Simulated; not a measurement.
# SiSnTe3: what a guessed cell relaxes into

Aim: relax a trial structure of SiSnTe3 and see where it ends.

Method: DFT PBE, scalar-relativistic, plane waves, PAW.

**1. Starting point**

It takes space group P4mm (No. 99, tetragonal). Conventional cell: a = 4.819 Å, b = 4.819 Å, c = 5.923 Å, α = 90.00°, β = 90.00°, γ = 90.00°. Si (site symmetry 4mm) has 5 Te at 2.12 to 2.51 Å in its first shell of neighbours. Around Sn (site symmetry 4mm) lie 4 Te at 3.03 Å. Around Te (site symmetry 2mm) lie 2 Si at 2.51 Å and 2 Sn at 3.03 Å. Around Te (site symmetry 4mm) lie 1 Si at 2.12 Å.

Coordinates:

```cif
data_structure
_symmetry_space_group_name_H-M 'P 1'
_symmetry_Int_Tables_number 1
_cell_length_a 4.8194
_cell_length_b 4.8194
_cell_length_c 5.9231
_cell_angle_alpha 90.000
_cell_angle_beta 90.000
_cell_angle_gamma 90.000
_cell_volume 137.57
loop_
_atom_site_label
_atom_site_type_symbol
_atom_site_fract_x
_atom_site_fract_y
_atom_site_fract_z
_atom_site_occupancy
Si1 Si 0.00000 0.00000 0.00000 1
Sn1 Sn 0.50000 0.50000 0.57080 1
Te1 Te 0.50000 0.00000 0.88060 1
Te2 Te 0.00000 0.50000 0.88060 1
Te3 Te 0.00000 0.00000 0.35800 1
```

A structure generator made this guess: species swapped into a database cell of VPbO3 (P4mm, No. 99), with Si on the V sites, Sn on the Pb sites and Te on the O sites. Its size is a rough estimate.

**2. A first look at the guess**

File input.yaml:

```yaml
crystal:
  lattice:
    - [4.81938986, 0.0, 0.0]
    - [0.0, 4.81938986, 0.0]
    - [0.0, 0.0, 5.92307901]
  atoms:
    - { symbol: Si, position: [0.0, 0.0, 0.0] }
    - { symbol: Sn, position: [0.5, 0.5, 0.57080001] }
    - { symbol: Te, position: [0.5, 0.0, 0.88059998] }
    - { symbol: Te, position: [0.0, 0.5, 0.88059998] }
    - { symbol: Te, position: [0.0, 0.0, 0.35800001] }
basis:
  ecutwfc: 420
kpoints:
  mp_grid: { grid: [4, 4, 4] }
hamiltonian:
  xc: pbe
scf:
  occupations: { method: gaussian, width: 0.1 }
  lower_state_search: "off"
output:
  forces: true
  stress: true
  eigenvalues: true
```

Started as:

```
$ dft run input.yaml --threads 1 --pin off --max-ram 2560MiB --backend cpu --events-out ev --progress --plain --runs-dir out
```

The program printed, shortened:

```text
Warning: RAYON_NUM_THREADS=1 ignored (pool sized by the plan → 1); use --threads N
[...]
Pseudopotentials: kind: paw
Pseudopotential: Si, paw, valence charge 4, recommended cutoff 420 eV (normal), Si.paw
Pseudopotential: Sn, paw, valence charge 14, recommended cutoff 420 eV (normal), Sn.paw
Pseudopotential: Te, paw, valence charge 16, recommended cutoff 420 eV (normal), Te.paw
Functional definition: PBE
[...]
Crystal: 5 atoms, lattice volume = 137.573 Å³
Basis set: ecut = 420 eV, 2679 PW (Γ), exchange–correlation on 72×72×80 points (8 copies of the dense FFT grid, shifted against one another)
Bands: 40, of which v1, the nominal top of the filled ones, is band 33 counted from 1 (32 counted from 0)
Symmetry: 8 space group operations
Space group: P4mm (ITA 99), of the structure as read, at distance tolerance 5.2e-5 Å
k-points: 18 of 64 (time reversal used)
[...]
SCF iter   1: F=—  HF=-27597.442974 eV  |F-HF|=—  |Δ(HF+E_count)|=         —  Δρ=4.66e-3  dr2=1.09e-1  ethr=1.77e-3  ⟨swp⟩=8.2  Hψ=3472  notcnv=0  defer=2
[...]
SCF iter   8: F=-27597.423174 eV  HF=-27597.423174 eV  |F-HF|=2.87e-9  |Δ(HF+E_count)|=   5.07e-8  Δρ=3.54e-6  dr2=2.00e-8  ethr=1.52e-10  ⟨swp⟩=11.2  Hψ=3275  notcnv=0
[...]
SCF converged after 8 iterations
Free energy (F): -27597.423174 eV
[...]
E sigma→0 (E₀):  -27597.407130 eV
Entropy (-TS):   -0.032088 eV (-6.418 meV/atom)
Fermi energy:    9.567994 eV
[...]
--- Forces (eV/Å), atoms counted from 1 ---
  atom   1  Si    -0.00000000     0.00000000    -5.41540750
  atom   2  Sn    -0.00000000     0.00000000    -0.54260400
  atom   3  Te     0.00000000     0.00000000    -0.79084289
  atom   4  Te     0.00000000     0.00000000    -0.79084289
  atom   5  Te     0.00000000     0.00000000     7.53972553
[...]
--- Stress (GPa, compression-positive) ---
       12.709958       0.000000       0.000000
        0.000000      12.709958       0.000000
       -0.000000       0.000000      22.905812
  P = ⅓ Tr σ = 16.1086 GPa (161.086 kbar)
--- Band table (eV; the first three rows and the last of 18) ---
[...]
```

Run time: 15 s. Hardware: 1 thread of Intel Xeon at 2.50GHz (Skylake/Cascade Lake), shared host; peak memory 0.41 GiB.

From the probe: pressure 16.1 GPa, largest force 7.54 eV/Å, gap on this mesh none (metal). A cheap, loose relaxation comes first.

**3. Coarse relaxation**

input.yaml: that of step 2 with these lines changed.

```diff
@@ -24 +24,6 @@
   eigenvalues: true
+relax:
+  adjacent_minimum: "off"
+  f_tol: 0.04
+  max_steps: 70
+  cell: { stress_tol: 0.4 }
```

Started as:

```
$ dft run input.yaml --threads 1 --pin off --max-ram 2560MiB --backend cpu --events-out ev --progress --plain --runs-dir out
```

The program printed:

```text
Warning: RAYON_NUM_THREADS=1 ignored (pool sized by the plan → 1); use --threads N
Engine: dft, x86_64-unknown-linux-gnu
[... 5 set-up lines as earlier in the session ...]
  parameter kappa = 0.804
  parameter beta = 0.06672455060314922
  exchange = pbe_x(kappa = kappa, mu = beta*pi^2/3)
  correlation = pbe_c(beta = beta)
Crystal: 5 atoms, lattice volume = 137.573 Å³
Basis set: ecut = 420 eV, 2679 PW (Γ), exchange–correlation on 72×72×80 points (8 copies of the dense FFT grid, shifted against one another)
Bands: 40, of which v1, the nominal top of the filled ones, is band 33 counted from 1 (32 counted from 0)
[... 2 set-up lines as earlier in the session ...]
k-points: 18 of 64 (time reversal used)
Non-local potential: Si, projectors of the file, l = 0: 2, l = 1: 2, l = 2: 2
Non-local potential: Sn, projectors of the file, l = 0: 2, l = 1: 2, l = 2: 2, l = 3: 2
Non-local potential: Te, projectors of the file, l = 0: 2, l = 1: 2, l = 2: 2, l = 3: 2
PAW form: soft (Blöchl's): semilocal exchange-correlation on the pseudo side does not see the compensation charge
PAW one-centre angular grid: Si, 110 points (default); XC on 64 Gauss nodes
PAW one-centre angular grid: Sn, 590 points (default); XC on 64 Gauss nodes
PAW one-centre angular grid: Te, 590 points (default); XC on 64 Gauss nodes
Initial density: superposition of atomic densities (neutral atoms: chi_scale 0, normalization atom), corrected by the library's trained network
Initial wavefunctions: pseudopotential atomic-orbital guess
Functional: x = pbe(κ = 0.804, μ = 0.2195149727645171), c = pbe(β = 0.06672455060314922)
SCF iter   1: F=—  HF=-27597.442974 eV  |F-HF|=—  |Δ(HF+E_count)|=         —  Δρ=4.66e-3  dr2=1.09e-1  ethr=1.77e-3  ⟨swp⟩=8.2  Hψ=3472  notcnv=0  defer=2
preconditioner: auto → LDOS  [metal: Δε(μ)=0.019 eV  Ē_g=8.790 eV  σ=0.100 eV  W_gap=0.11  n_scr=28 (ndim 8)  ℏωp=16.1 eV  f_vac=0.030  D(μ)=5.51/eV (n_scr^D=40)  β→1.0]
SCF iter   2: F=—  HF=-27597.426621 eV  |F-HF|=—  |Δ(HF+E_count)|=   1.64e-2  Δρ=2.84e-3  dr2=1.42e-2  ethr=1.66e-4  ⟨swp⟩=2.1  Hψ=1280  notcnv=0  defer=32
SCF iter   3: F=—  HF=-27597.423641 eV  |F-HF|=—  |Δ(HF+E_count)|=   2.98e-3  Δρ=9.49e-4  dr2=2.49e-3  ethr=2.15e-5  ⟨swp⟩=2.0  Hψ=1288  notcnv=0  defer=32
SCF iter   4: F=—  HF=-27597.423124 eV  |F-HF|=—  |Δ(HF+E_count)|=   5.17e-4  Δρ=2.23e-4  dr2=1.80e-4  ethr=3.78e-6  ⟨swp⟩=2.1  Hψ=1045  notcnv=0  defer=32
SCF iter   5: F=—  HF=-27597.423108 eV  |F-HF|=—  |Δ(HF+E_count)|=   1.63e-5  Δρ=8.39e-5  dr2=1.62e-5  ethr=2.72e-7  ⟨swp⟩=2.0  Hψ=1099  notcnv=0  defer=32
SCF iter   6: F=—  HF=-27597.423175 eV  |F-HF|=—  |Δ(HF+E_count)|=   6.71e-5  Δρ=3.77e-5  dr2=3.33e-6  ethr=2.46e-8  ⟨swp⟩=2.0  Hψ=1096  notcnv=0  defer=32
SCF iter   7: F=—  HF=-27597.423174 eV  |F-HF|=—  |Δ(HF+E_count)|=   4.48e-7  Δρ=1.61e-5  dr2=5.42e-7  ethr=5.05e-9  ⟨swp⟩=2.0  Hψ=1102  notcnv=0  defer=32
SCF iter   8: F=-27597.423174 eV  HF=-27597.423174 eV  |F-HF|=2.94e-9  |Δ(HF+E_count)|=   5.08e-8  Δρ=3.54e-6  dr2=2.01e-8  ethr=1.52e-10  ⟨swp⟩=11.2  Hψ=3275  notcnv=0
SCF 1 converged in 8 iterations: F = -27597.423174 eV  dr2 = 2.01e-8
relax step   1: F+E_penalty+E_count = -27597.42317421 eV  Δ(F+E_penalty+E_count) = +0.000e0 eV  max|allowed force component| = 7.540e0 eV/Å  Δτ_max = 0.0000 Å  P = +16.109 GPa  Ω = 137.573 Å³  (8 SCF iters, dr2 threshold 1.00e-7 eV, accepted)
Crystal: 5 atoms, lattice volume = 149.255 Å³
Basis set: ecut = 420 eV, 2905 PW (Γ), exchange–correlation on 72×72×80 points (8 copies of the dense FFT grid, shifted against one another)
Initial density: handed on by an earlier stage of this run
Initial wavefunctions: those handed on with the density
iter 1 solved again at ethr=5.65e-4 eV; its pass at ethr=3.10e-3 eV (dr2=3.73e-1 eV) is discarded
SCF iter   1: F=—  HF=-27599.140783 eV  |F-HF|=—  |Δ(HF+E_count)|=         —  Δρ=9.60e-3  dr2=3.73e-1  ethr=5.65e-4  ⟨swp⟩=1.1  Hψ=4085  notcnv=0
preconditioner: auto → LDOS  [metal: Δε(μ)=0.041 eV  Ē_g=8.291 eV  σ=0.100 eV  W_gap=0.23  n_scr=28 (ndim 8)  ℏωp=15.5 eV  f_vac=0.059  D(μ)=4.54/eV (n_scr^D=28)  β→1.0]
SCF iter   2: F=—  HF=-27599.084199 eV  |F-HF|=—  |Δ(HF+E_count)|=   5.66e-2  Δρ=5.82e-3  dr2=1.18e-1  ethr=5.65e-4  ⟨swp⟩=3.4  Hψ=1381  notcnv=0  defer=2
SCF iter   3: F=—  HF=-27599.061287 eV  |F-HF|=—  |Δ(HF+E_count)|=   2.29e-2  Δρ=2.79e-3  dr2=2.90e-2  ethr=1.79e-4  ⟨swp⟩=3.0  Hψ=1373  notcnv=0  defer=19
SCF iter   4: F=—  HF=-27599.056494 eV  |F-HF|=—  |Δ(HF+E_count)|=   4.79e-3  Δρ=1.17e-3  dr2=4.93e-3  ethr=4.40e-5  ⟨swp⟩=2.1  Hψ=1101  notcnv=0  defer=19
SCF iter   5: F=—  HF=-27599.055456 eV  |F-HF|=—  |Δ(HF+E_count)|=   1.04e-3  Δρ=3.20e-4  dr2=2.57e-4  ethr=7.47e-6  ⟨swp⟩=2.0  Hψ=863  notcnv=0  defer=19
SCF iter   6: F=—  HF=-27599.055431 eV  |F-HF|=—  |Δ(HF+E_count)|=   2.53e-5  Δρ=1.01e-4  dr2=2.27e-5  ethr=3.89e-7  ⟨swp⟩=2.3  Hψ=1248  notcnv=0  defer=19
SCF iter   7: F=—  HF=-27599.055429 eV  |F-HF|=—  |Δ(HF+E_count)|=   1.50e-6  Δρ=3.00e-5  dr2=2.40e-6  ethr=3.44e-8  ⟨swp⟩=2.0  Hψ=1228  notcnv=0  defer=19
SCF iter   8: F=-27599.055431 eV  HF=-27599.055430 eV  |F-HF|=6.48e-8  |Δ(HF+E_count)|=   1.08e-6  Δρ=8.80e-6  dr2=1.75e-7  ethr=7.58e-10  ⟨swp⟩=10.3  Hψ=3208  notcnv=0
SCF 2 converged in 8 iterations: F = -27599.055431 eV  dr2 = 1.75e-7
relax step   2: F+E_penalty+E_count = -27599.05543051 eV  Δ(F+E_penalty+E_count) = -1.632e0 eV  max|allowed force component| = 9.322e-1 eV/Å  Δτ_max = 0.1947 Å  P = +5.935 GPa  Ω = 149.255 Å³  energy of the carried Pulay correction = -2.241e-3 eV  (8 SCF iters, dr2 threshold 5.00e-7 eV, accepted)
Crystal: 5 atoms, lattice volume = 164.791 Å³
Basis set: ecut = 420 eV, 3197 PW (Γ), exchange–correlation on 72×72×80 points (8 copies of the dense FFT grid, shifted against one another)
iter 1 solved again at ethr=1.48e-4 eV; its pass at ethr=3.10e-3 eV (dr2=9.75e-2 eV) is discarded
SCF iter   1: F=—  HF=-27599.400001 eV  |F-HF|=—  |Δ(HF+E_count)|=         —  Δρ=4.38e-3  dr2=9.85e-2  ethr=1.48e-4  ⟨swp⟩=1.6  Hψ=3830  notcnv=0
preconditioner: auto → LDOS  [metal: Δε(μ)=0.031 eV  Ē_g=7.901 eV  σ=0.100 eV  W_gap=0.17  n_scr=36 (ndim 8)  ℏωp=14.7 eV  f_vac=0.083  D(μ)=5.93/eV (n_scr^D=40)  β→1.0]
SCF iter   2: F=—  HF=-27599.383024 eV  |F-HF|=—  |Δ(HF+E_count)|=   1.70e-2  Δρ=2.01e-3  dr2=1.15e-2  ethr=1.48e-4  ⟨swp⟩=2.0  Hψ=925  notcnv=0
SCF iter   3: F=—  HF=-27599.382252 eV  |F-HF|=—  |Δ(HF+E_count)|=   7.72e-4  Δρ=1.32e-3  dr2=8.35e-3  ethr=1.74e-5  ⟨swp⟩=2.0  Hψ=1154  notcnv=0
SCF iter   4: F=—  HF=-27599.380737 eV  |F-HF|=—  |Δ(HF+E_count)|=   1.51e-3  Δρ=4.70e-4  dr2=6.29e-4  ethr=1.26e-5  ⟨swp⟩=2.0  Hψ=1133  notcnv=0
SCF iter   5: F=—  HF=-27599.380610 eV  |F-HF|=—  |Δ(HF+E_count)|=   1.27e-4  Δρ=1.46e-4  dr2=8.61e-5  ethr=9.53e-7  ⟨swp⟩=2.0  Hψ=1131  notcnv=0
SCF iter   6: F=—  HF=-27599.380583 eV  |F-HF|=—  |Δ(HF+E_count)|=   2.67e-5  Δρ=5.58e-5  dr2=1.25e-5  ethr=1.30e-7  ⟨swp⟩=2.4  Hψ=1125  notcnv=0
SCF iter   7: F=—  HF=-27599.380581 eV  |F-HF|=—  |Δ(HF+E_count)|=   2.01e-6  Δρ=1.82e-5  dr2=1.33e-6  ethr=1.90e-8  ⟨swp⟩=2.0  Hψ=1036  notcnv=0
SCF iter   8: F=-27599.380581 eV  HF=-27599.380581 eV  |F-HF|=2.74e-8  |Δ(HF+E_count)|=   2.17e-7  Δρ=6.35e-6  dr2=8.35e-8  ethr=7.58e-10  ⟨swp⟩=6.9  Hψ=2975  notcnv=0
SCF 3 converged in 8 iterations: F = -27599.380581 eV  dr2 = 8.35e-8
relax step   3: F+E_penalty+E_count = -27599.38058094 eV  Δ(F+E_penalty+E_count) = -3.252e-1 eV  max|allowed force component| = 4.048e-1 eV/Å  Δτ_max = 0.0324 Å  P = +1.112 GPa  Ω = 164.791 Å³  energy of the carried Pulay correction = -4.955e-3 eV  (8 SCF iters, dr2 threshold 5.00e-7 eV, accepted)
[... 12 lines left out ...]
relax step   4: F+E_penalty+E_count = -27599.44686956 eV  Δ(F+E_penalty+E_count) = -6.629e-2 eV  max|allowed force component| = 1.500e-1 eV/Å  Δτ_max = 0.1203 Å  P = -0.041 GPa  Ω = 167.881 Å³  energy of the carried Pulay correction = -5.462e-3 eV  (7 SCF iters, dr2 threshold 5.00e-7 eV, accepted)
[... 11 lines left out ...]
relax step   5: F+E_penalty+E_count = -27599.46039560 eV  Δ(F+E_penalty+E_count) = -1.353e-2 eV  max|allowed force component| = 5.849e-2 eV/Å  Δτ_max = 0.0503 Å  P = +0.032 GPa  Ω = 168.324 Å³  energy of the carried Pulay correction = -5.534e-3 eV  (6 SCF iters, dr2 threshold 5.00e-7 eV, accepted)
[... 10 lines left out ...]
relax step   6: F+E_penalty+E_count = -27599.46088108 eV  Δ(F+E_penalty+E_count) = -4.855e-4 eV  max|allowed force component| = 7.305e-2 eV/Å  Δτ_max = 0.0169 Å  P = +0.021 GPa  Ω = 169.027 Å³  energy of the carried Pulay correction = -5.647e-3 eV  (5 SCF iters, dr2 threshold 2.14e-7 eV, accepted)
[... 8 lines left out ...]
relax step   7: F+E_penalty+E_count = -27599.46125571 eV  Δ(F+E_penalty+E_count) = -3.746e-4 eV  max|allowed force component| = 3.722e-3 eV/Å  Δτ_max = 0.0042 Å  P = -0.001 GPa  Ω = 168.873 Å³  energy of the carried Pulay correction = -5.623e-3 eV  (4 SCF iters, dr2 threshold 3.34e-7 eV, accepted)
Basis set: ecut = 420 eV, 3317 PW (Γ), exchange–correlation on 72×72×90 points (8 copies of the dense FFT grid, shifted against one another)
Initial wavefunctions: pseudopotential atomic-orbital guess (no wavefunctions were taken with the density)
iter 1 solved again at ethr=5.47e-7 eV; its pass at ethr=3.10e-3 eV (dr2=3.61e-4 eV) is discarded
SCF iter   1: F=—  HF=-27599.462689 eV  |F-HF|=—  |Δ(HF+E_count)|=         —  Δρ=3.93e-4  dr2=1.02e-5  ethr=5.47e-7  ⟨swp⟩=3.2  Hψ=4912  notcnv=0
preconditioner: auto → LDOS  [metal: Δε(μ)=0.079 eV  Ē_g=7.765 eV  σ=0.100 eV  W_gap=0.42  n_scr=36 (ndim 8)  ℏωp=14.6 eV  f_vac=0.094  D(μ)=3.86/eV (n_scr^D=28)  β→1.0]
SCF iter   2: F=—  HF=-27599.467340 eV  |F-HF|=—  |Δ(HF+E_count)|=   4.65e-3  Δρ=3.62e-5  dr2=1.61e-6  ethr=1.55e-8  ⟨swp⟩=2.3  Hψ=1325  notcnv=0
SCF iter   3: F=—  HF=-27599.467330 eV  |F-HF|=—  |Δ(HF+E_count)|=   9.96e-6  Δρ=1.21e-5  dr2=2.49e-7  ethr=2.44e-9  ⟨swp⟩=2.0  Hψ=1314  notcnv=0
SCF iter   4: F=—  HF=-27599.467331 eV  |F-HF|=—  |Δ(HF+E_count)|=   1.14e-6  Δρ=2.57e-6  dr2=2.13e-8  ethr=3.78e-10  ⟨swp⟩=3.0  Hψ=1383  notcnv=0
SCF iter   5: F=—  HF=-27599.467331 eV  |F-HF|=—  |Δ(HF+E_count)|=   3.82e-8  Δρ=1.73e-6  dr2=6.68e-9  ethr=4.85e-12  ⟨swp⟩=7.4  Hψ=3041  notcnv=0
SCF iter   6: F=-27599.467331 eV  HF=-27599.467331 eV  |F-HF|=9.46e-11  |Δ(HF+E_count)|=  8.26e-10  Δρ=3.45e-7  dr2=4.12e-10  ethr=4.85e-12  ⟨swp⟩=5.0  Hψ=2449  notcnv=0
SCF 8 converged in 6 iterations: F = -27599.467331 eV  dr2 = 4.12e-10
relax step   8: F+E_penalty+E_count = -27599.46733127 eV  Δ(F+E_penalty+E_count) = -6.076e-3 eV  max|allowed force component| = 2.286e-3 eV/Å  Δτ_max = 0.0000 Å  P = +0.020 GPa  Ω = 168.873 Å³  stress off target by 2.27e-2 GPa  SCF on the basis re-selected at this cell (its energy is not comparable with the rows above)  (6 SCF iters)
basis re-selected at this cell: Δ(F+E_penalty+E_count) = -6.076e-3 eV, ΔP = +0.021 GPa vs the last step (what re-selecting the basis moved, of the pressure what is left beyond the Pulay correction that the steps carried, after the strain that the cell walked since its last selection, with what the two solves' SCF thresholds leave and, on support functions, any second-order correction that the steps lacked; it is no measure of the basis error at this ecutwfc). The dense FFT grid was sized anew with the basis: this SCF ran on 36×36×45 points, the steps before it on 36×36×40, so part of this shift can come from that change (see relax.cell in the input reference). This SCF's stress stands 2.27e-2 GPa from its target on what of the cell is left free (relax.cell.stress_tol is 4.00e-1 GPa) and its largest allowed force component is 2.29e-3 eV/Å (relax.f_tol is 4.00e-2 eV/Å): within both
SCF converged after 6 iterations
Free energy (F): -27599.467331 eV
Harris-Foulkes:  -27599.467331 eV  (|F-HF|=9.46e-11)
Internal energy: -27599.448055 eV  (E = F + TS)
E sigma→0 (E₀):  -27599.457693 eV
Entropy (-TS):   -0.019276 eV (-3.855 meV/atom)
Fermi energy:    6.869359 eV
--- Per-component energies (eV) ---
  E_band       = -981.151130
  E_kinetic    = 764.135342
  E_local      = -5746.319327  (includes V_loc(G=0)·N_el)
  E_nonlocal   = -938.464079
  E_hartree    = 3442.388999
  E_xc         = -809.533094
  E_vxc        = -453.229396  (∫ρ·V_xc dr)
  E_paw        = -18632.377343  (= ΣΔE_a)
  E_vpaw       = -1492.052290  (= ΣTr[D̂ρ^β])
  E_aug_tail   = -0.000511  (compensation charges beyond the density's cutoff)
  E_ewald      = -5679.278041
  E_smearing   = -0.019276  (= −TS)
  E_closure    = 0.000000  (closes the sum)
  Σ components = -27599.467331   (vs F -27599.467331, Δ=0.00e0)
--- Forces (eV/Å), atoms counted from 1 ---
  atom   1  Si     0.00000000     0.00000000     0.00003490
  atom   2  Sn    -0.00000000     0.00000000     0.00014191
  atom   3  Te     0.00000000     0.00000000    -0.00123179
  atom   4  Te    -0.00000000     0.00000000    -0.00123179
  atom   5  Te    -0.00000000     0.00000000     0.00228559
  max |Σ_I F_I| component: 1.19e-6 eV/Å
--- Stress (GPa, compression-positive) ---
        0.022701       0.000000       0.000000
        0.000000       0.022701       0.000000
        0.000000       0.000000       0.015431
  P = ⅓ Tr σ = 0.0203 GPa (0.203 kbar)
--- Band table (eV; the first three rows and the last of 18) ---
  k-point 0: bands = ["-29.8734", "-29.8652", "-29.8435", "-29.8273", "-29.8273", "-29.8229", "-29.7252", "-29.7243", "-29.7243", "-29.7181", "-29.2684", "-29.2042", "-29.2042", "-29.0627", "-29.0626", "-14.4985", "-14.4911", "-14.4911", "-14.4902", "-14.4857", "-5.8123", "-3.4000", "-3.0864", "-0.5283", "2.0097", "2.0097", "2.3384", "4.3386", "5.5341", "5.5341", "5.8030", "5.9858", "6.0819", "6.0819", "8.2976", "9.0557", "9.0557", "11.2219", "11.2219", "11.2798"]
  k-point 1: bands = ["-29.8734", "-29.8652", "-29.8435", "-29.8273", "-29.8273", "-29.8229", "-29.7252", "-29.7243", "-29.7243", "-29.7181", "-29.2684", "-29.2042", "-29.2042", "-29.0627", "-29.0626", "-14.4985", "-14.4911", "-14.4911", "-14.4902", "-14.4857", "-5.7392", "-3.6555", "-3.0845", "-0.1451", "2.0695", "2.0695", "2.0744", "4.5131", "5.1679", "5.1679", "5.7288", "6.1869", "6.2028", "6.2028", "8.0086", "9.5525", "9.5525", "10.8165", "11.1285", "11.1285"]
  k-point 2: bands = ["-29.8734", "-29.8652", "-29.8435", "-29.8273", "-29.8273", "-29.8229", "-29.7252", "-29.7243", "-29.7243", "-29.7181", "-29.2684", "-29.2042", "-29.2042", "-29.0627", "-29.0626", "-14.4985", "-14.4911", "-14.4911", "-14.4902", "-14.4857", "-5.6539", "-3.8937", "-3.0827", "0.3011", "1.6946", "2.1352", "2.1352", "4.8856", "4.8856", "5.0767", "5.6587", "5.8066", "6.2668", "6.2668", "7.9558", "9.9853", "9.9853", "10.3975", "11.2253", "11.2253"]
  k-point 17: bands = ["-29.8693", "-29.8693", "-29.8332", "-29.8332", "-29.8293", "-29.8254", "-29.7262", "-29.7225", "-29.7213", "-29.7213", "-29.2683", "-29.2042", "-29.2042", "-29.0627", "-29.0625", "-14.4939", "-14.4929", "-14.4929", "-14.4913", "-14.4848", "-4.1593", "-4.1593", "-3.7381", "-1.6732", "-0.3863", "3.0699", "3.0699", "3.8670", "4.2878", "6.8338", "6.8338", "6.9348", "7.2161", "7.8066", "8.7276", "8.7276", "9.8894", "10.6736", "10.6736", "10.9016"]
--- Relaxed structure (7 steps of the walk, 7 accepted, 1 SCFs on fresh bases) ---
  F+E_penalty+E_count = -27599.46733127 eV   max|allowed force component| = 2.286e-3 eV/Å   (the final SCF, on the basis selected at the relaxed cell)
  cell:  # Å, volume = 168.8735 Å³
    - [5.148722342374177, 0.0, 7.479684314518337e-32]
    - [0.0, 5.148722342374177, 0.0]
    - [9.192607871891444e-32, 0.0, 6.370337616600918]
  atoms:
    - { symbol: Si, position: [1.0627423998968215e-33, 0.0, 0.010634463836823415] }
    - { symbol: Sn, position: [0.5, 0.5, 0.5741168199152061] }
    - { symbol: Te, position: [0.5, 0.0, 0.8525586690441666] }
    - { symbol: Te, position: [1.5385412886872875e-33, 0.5, 0.8525586690441666] }
    - { symbol: Te, position: [6.822281704625539e-33, 0.0, 0.4001313581596376] }
```

Wall time 2.5 min (1 thread of Intel Xeon at 2.50GHz (Skylake/Cascade Lake), shared host); peak memory 0.46 GiB.

Relaxation path:

```
step  energy from step 1 (eV/cell)  largest force component (eV/Å)  pressure (GPa)  volume (Å³)
   1                        0.0000                          7.5397           16.11       137.57
   2                       -1.6323                          0.9322            5.94       149.25
   3                       -1.9574                          0.4048            1.11       164.79
   4                       -2.0237                          0.1500           -0.04       167.88
   5                       -2.0372                          0.0585            0.03       168.32
   6                       -2.0377                          0.0731            0.02       169.03
   7                       -2.0381                          0.0037            0.00       168.87
   8                       -2.0442                          0.0023            0.02       168.87
```

Step 1 is the start. Step 8 repeats the geometry before it on a plane-wave basis chosen anew for that cell, so its energy need not be comparable with the rows above.

|  | before | after | change |
| --- | --- | --- | --- |
| a (Å) | 4.819 | 5.149 | +6.8 % |
| b (Å) | 4.819 | 5.149 | +6.8 % |
| c (Å) | 5.923 | 6.370 | +7.6 % |
| volume (Å³/atom) | 27.51 | 33.77 | +22.8 % |
| shortest distance (Å) | 2.120 | 2.481 | +17.0 % |
| space group (0.01 Å) | P4mm | P4mm | same |

The end holds layers, chains or molecules that no bond joins, and this functional has no dispersion term, so the space between them comes out too large.

The run keeps the 8 symmetry operations of the start, so it could not have lowered the symmetry.

[end of part 1 of 2]
